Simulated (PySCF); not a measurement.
# C5H11As: NMR shifts, electronic excitations and K edges in gas and solvents

Aim: compute the NMR shifts, electronic excitations and K edges of C5H11As (`C=C[C@@H](C)[AsH]C`), and see what a dielectric continuum does where one was used.

Computed with PySCF 2.14.0, with density-fitted response routines of our own, on a single molecule, in the gas phase or a continuum. Atoms count from 0, in the outputs and in this text.

### Step 1. The starting structure

17 atoms, charge 0, multiplicity 1; geometry from: GFN2-xTB.

Bonds of the start (Å): C0–C1 1.32, C1–C2 1.48, C2–C3 1.53, C2–As4 2.02, As4–C5 1.97, C0–H6 1.08, C0–H7 1.08, C1–H8 1.08, C2–H9 1.10, C3–H10 1.09, C3–H11 1.09, C3–H12 1.09, As4–H13 1.51, C5–H14 1.09, C5–H15 1.09, C5–H16 1.09.

### Step 2. Optimising the geometry at PBE0-D3(BJ)/def2-SVP

The job: settings as JSON, then the geometry in Å.

```
{"job": {"xc": "PBE0", "basis": "def2-SVP", "d3": "d3bj", "grid": 1, "kind": "geom"}, "charge": 0, "multiplicity": 1}
C      1.146367    -1.486030    -0.844877
C      0.832910    -0.201259    -0.784958
C      0.477511     0.528710     0.452901
C      1.151518     1.897045     0.517853
As    -1.524995     0.776876     0.555300
C     -2.047095    -1.114283     0.393299
H      1.216902    -2.093910     0.043717
H      1.370521    -1.977582    -1.776907
H      0.788200     0.386755    -1.695532
H      0.759104    -0.064909     1.330597
H      0.865725     2.420189     1.431535
H      0.848425     2.508035    -0.333333
H      2.236489     1.794853     0.499940
H     -1.672279     1.067391    -0.919067
H     -1.954351    -1.599563     1.365426
H     -3.086359    -1.191858     0.077081
H     -1.415591    -1.638431    -0.322885
```

Standard output:

```text
step   0  E = -2432.07968516  max force = 0.010575
step   1  E = -2432.08154770  max force = 0.003065
step   2  E = -2432.08159362  max force = 0.000973
step   3  E = -2432.08158977  max force = 0.001206
step   4  E = -2432.08160886  max force = 0.000156
step   5  E = -2432.08161073  max force = 0.000089
optimisation converged
```

Run time: 2.8 min. Hardware: 1 thread, shared host.

Relaxation path:

```tsv
step	energy from step 0 (eV)	largest force component (eV/Å)
0	0.0000	0.5438
1	-0.0507	0.1576
2	-0.0519	0.0500
3	-0.0518	0.0620
4	-0.0523	0.0080
5	-0.0524	0.0046
```

Distances of close pairs at the start and the end, largest changes first:

```tsv
bond	before (Å)	after (Å)	change (Å)
As4–H13	1.510	1.530	+0.020
C0–H6	1.079	1.095	+0.016
C0–H7	1.077	1.093	+0.016
C1–H8	1.085	1.099	+0.014
C0–C1	1.324	1.337	+0.014
C3–H12	1.090	1.102	+0.012
C3–H11	1.091	1.102	+0.012
C2–As4	2.020	2.009	-0.011
```

The end geometry stands in the next job.

```tsv
at the end point	value
point group (found at 0.08 Å tolerance)	C1
rotational constants (GHz, main isotopes)	2.922, 1.810, 1.209
dipole moment (D)	0.62
```

### Step 3. NMR shieldings: PBE0/pcSseg-1 in acetonitrile

The job: settings as JSON, then the geometry in Å.

```
{"job": {"kind": "nmr", "xc": "PBE0", "basis": "pcSseg-1", "solvent": "acetonitrile", "pop": true}, "charge": 0, "multiplicity": 1}
C      1.210867    -1.465292    -0.839034
C      0.850981    -0.178335    -0.787546
C      0.494402     0.579714     0.439606
C      1.170478     1.944468     0.513518
As    -1.492438     0.836917     0.588673
C     -2.058503    -1.036273     0.445452
H      1.297014    -2.071709     0.068614
H      1.437761    -1.955614    -1.789005
H      0.785046     0.390848    -1.725176
H      0.752187    -0.015462     1.332452
H      0.882421     2.488353     1.425910
H      0.895163     2.572433    -0.349823
H      2.267168     1.839582     0.508357
H     -1.682922     1.168624    -0.892738
H     -1.954839    -1.513476     1.430606
H     -3.118931    -1.067991     0.157149
H     -1.457739    -1.586248    -0.293573
```

Method: GIAO PBE0/pcSseg-1 NMR shielding, non-relativistic, IEF-PCM acetonitrile.

Standard output:

```text
coarse grid: 60424 points
cycle   1  E = -2432.1694646657  dE = -5.241e-01  |g| = 7.755e-01  |ddm| = 3.624e+00
cycle   2  E = -2432.1594000915  dE =  1.006e-02  |g| = 6.662e-01  |ddm| = 7.911e-01
cycle   3  E = -2432.2231263331  dE = -6.373e-02  |g| = 1.102e-01  |ddm| = 5.354e-01
cycle   4  E = -2432.2256275821  dE = -2.501e-03  |g| = 2.585e-02  |ddm| = 1.288e-01
cycle   5  E = -2432.2257871340  dE = -1.596e-04  |g| = 7.456e-03  |ddm| = 2.458e-02
cycle   6  E = -2432.2258004729  dE = -1.334e-05  |g| = 2.228e-03  |ddm| = 8.401e-03
cycle   7  E = -2432.2258016792  dE = -1.206e-06  |g| = 7.143e-04  |ddm| = 2.356e-03
final grid: 128208 points
cycle   8  E = -2432.2257580452  dE = -1.430e-07  |g| = 9.508e-04  |ddm| = 3.496e-03
cycle   9  E = -2432.2257577529  dE =  2.923e-07  |g| = 1.441e-03  |ddm| = 1.856e-03
cycle  10  E = -2432.2257582773  dE = -5.245e-07  |g| = 1.365e-04  |ddm| = 1.102e-03
cycle  11  E = -2432.2257582821  dE = -4.751e-09  |g| = 2.008e-05  |ddm| = 1.286e-04
cycle  12  E = -2432.2257582822  dE = -7.321e-11  |g| = 4.425e-06  |ddm| = 1.743e-05
converged SCF energy = -2432.2257582822

GIAO shielding tensors (ppm)
atom      isotropic    diamagn.    paramagn.     s11        s22        s33       span
  0 C       66.530     255.364    -188.834    -41.589     85.035    156.144    197.734
  1 C       32.233     256.968    -224.735    -84.410     40.810    140.300    224.710
  2 C      144.736     246.531    -101.795    133.802    146.875    153.532     19.730
  3 C      163.845     245.663     -81.819    148.121    157.841    185.572     37.451
  4 As    1499.705    2876.449   -1376.744   1389.097   1460.893   1649.127    260.030
  5 C      180.109     249.225     -69.116    166.909    183.141    190.278     23.369
  6 H       26.184      31.806      -5.622     21.943     25.229     31.382      9.440
  7 H       25.893      29.507      -3.613     22.634     24.825     30.220      7.586
  8 H       25.550      32.609      -7.058     22.772     25.217     28.662      5.890
  9 H       29.358      33.011      -3.652     25.941     27.595     34.539      8.598
 10 H       29.834      29.012       0.822     24.780     28.177     36.546     11.766
 11 H       30.125      29.593       0.531     25.971     28.415     35.987     10.016
 12 H       29.778      28.383       1.395     24.855     26.956     37.523     12.669
 13 H       28.590      31.082      -2.492     22.481     24.692     38.598     16.117
 14 H       30.653      29.826       0.827     25.802     26.992     39.166     13.364
 15 H       30.426      28.347       2.079     24.644     26.892     39.743     15.099
 16 H       30.105      31.436      -1.331     24.807     29.390     36.117     11.310
```

It took 68 s on 1 thread, shared host.

Shifts follow as δ = σ(reference) − σ, with reference shieldings (ppm) from runs at the same level and on the same kind of geometry: ¹H TMS 31.24, ¹³C TMS 185.5, ⁷⁵As AsH3 1916. The references are single molecules in the same continuum. Shifts against hydride references such as AlH4− lie on their own scale. Atoms listed in one row are averaged.

```tsv
atoms	environment	σ (ppm)	δ (ppm)
C1	alkene CH	32.2	153.2
C0	terminal =CH2 carbon	66.5	118.9
C2	allylic sp3 CH bonded to As	144.7	40.7
C3	methyl carbon	163.8	21.6
C5	methyl carbon bonded to As	180.1	5.4
H8	hydrogen on an alkene CH	25.55	5.69
H7	hydrogen on a terminal =CH2 carbon	25.89	5.35
H6	hydrogen on a terminal =CH2 carbon	26.18	5.06
H13	hydrogen on an arsenic bonded to 2 C	28.59	2.65
H9	hydrogen on an allylic sp3 CH bonded to As	29.36	1.88
H10, H11, H12	hydrogen on a methyl carbon	29.91	1.33
H14, H15, H16	hydrogen on a methyl carbon bonded to As	30.39	0.85
As4	arsenic bonded to 2 C, H	1500	416
```

The run also stored atomic charges by several schemes (e):

```tsv
atoms	Mulliken	IAO	Hirshfeld	ESP fit
C0	-0.19	-0.35	-0.11	-0.50
C1	-0.17	-0.13	-0.04	-0.17
C2	-0.43	-0.26	-0.07	0.28
C3	-0.22	-0.41	-0.12	-0.74
As4	0.06	0.34	0.15	-0.30
C5	-0.45	-0.61	-0.18	-0.07
```

Mayer bond orders: C0–C1 1.94, C1–C2 0.97, C2–C3 1.01, C2–As4 0.94, As4–C5 1.05.

### Step 4. Shielding tensors: PBE0/pcSseg-1 in tetrahydrofuran

The job, as its differences from that of step 3:

```diff
@@ -1,2 +1,2 @@
-{"job": {"kind": "nmr", "xc": "PBE0", "basis": "pcSseg-1", "solvent": "acetonitrile", "pop": true}, "charge": 0, "multiplicity": 1}
+{"job": {"kind": "nmr", "xc": "PBE0", "basis": "pcSseg-1", "solvent": "tetrahydrofuran", "pop": false}, "charge": 0, "multiplicity": 1}
 C      1.210867    -1.465292    -0.839034
```

Method: GIAO PBE0/pcSseg-1 NMR shielding, non-relativistic, IEF-PCM tetrahydrofuran.

Standard output:

```text
coarse grid: 60424 points
cycle   1  E = -2432.1687028635  dE = -5.234e-01  |g| = 7.758e-01  |ddm| = 3.624e+00
cycle   2  E = -2432.1579437497  dE =  1.076e-02  |g| = 6.680e-01  |ddm| = 7.929e-01
cycle   3  E = -2432.2223217703  dE = -6.438e-02  |g| = 1.122e-01  |ddm| = 5.429e-01
cycle   4  E = -2432.2249591398  dE = -2.637e-03  |g| = 2.691e-02  |ddm| = 1.332e-01
cycle   5  E = -2432.2251325320  dE = -1.734e-04  |g| = 7.862e-03  |ddm| = 2.584e-02
cycle   6  E = -2432.2251474621  dE = -1.493e-05  |g| = 2.292e-03  |ddm| = 8.791e-03
cycle   7  E = -2432.2251487329  dE = -1.271e-06  |g| = 7.234e-04  |ddm| = 2.368e-03
final grid: 128208 points
cycle   8  E = -2432.2251050903  dE = -1.394e-07  |g| = 9.621e-04  |ddm| = 3.523e-03
cycle   9  E = -2432.2251047877  dE =  3.026e-07  |g| = 1.461e-03  |ddm| = 1.898e-03
cycle  10  E = -2432.2251053272  dE = -5.396e-07  |g| = 1.463e-04  |ddm| = 1.135e-03
cycle  11  E = -2432.2251053327  dE = -5.459e-09  |g| = 2.083e-05  |ddm| = 1.382e-04
cycle  12  E = -2432.2251053328  dE = -7.230e-11  |g| = 4.282e-06  |ddm| = 1.732e-05
converged SCF energy = -2432.2251053328

GIAO shielding tensors (ppm)
atom      isotropic    diamagn.    paramagn.     s11        s22        s33       span
  0 C       66.613     255.287    -188.674    -41.430     85.378    155.892    197.322
  1 C       32.420     256.931    -224.511    -84.096     41.309    140.046    224.142
  2 C      144.661     246.542    -101.881    133.876    146.624    153.484     19.609
  3 C      163.754     245.601     -81.846    148.098    157.717    185.448     37.350
  4 As    1498.469    2876.319   -1377.850   1388.561   1459.359   1647.487    258.926
  5 C      179.981     249.199     -69.218    166.848    182.965    190.129     23.282
  6 H       26.216      31.826      -5.610     21.963     25.264     31.421      9.458
  7 H       25.917      29.507      -3.590     22.654     24.843     30.253      7.599
  8 H       25.582      32.613      -7.030     22.798     25.255     28.693      5.896
  9 H       29.409      33.049      -3.640     25.995     27.654     34.578      8.583
 10 H       29.830      29.004       0.826     24.782     28.167     36.540     11.757
 11 H       30.148      29.601       0.547     25.999     28.435     36.009     10.010
 12 H       29.768      28.369       1.398     24.848     26.949     37.506     12.659
 13 H       28.607      31.062      -2.456     22.500     24.721     38.599     16.099
 14 H       30.691      29.857       0.834     25.856     27.032     39.184     13.328
 15 H       30.442      28.370       2.072     24.677     26.912     39.737     15.060
 16 H       30.088      31.401      -1.313     24.809     29.357     36.098     11.289
```

Run time: 65 s. Hardware: 1 thread, shared host.

This run: δ C1 152.9, C0 118.7, C2 40.6, C3 21.5, H8 5.66, H7 5.33 ppm.

(Continued in part 2 of 2.)
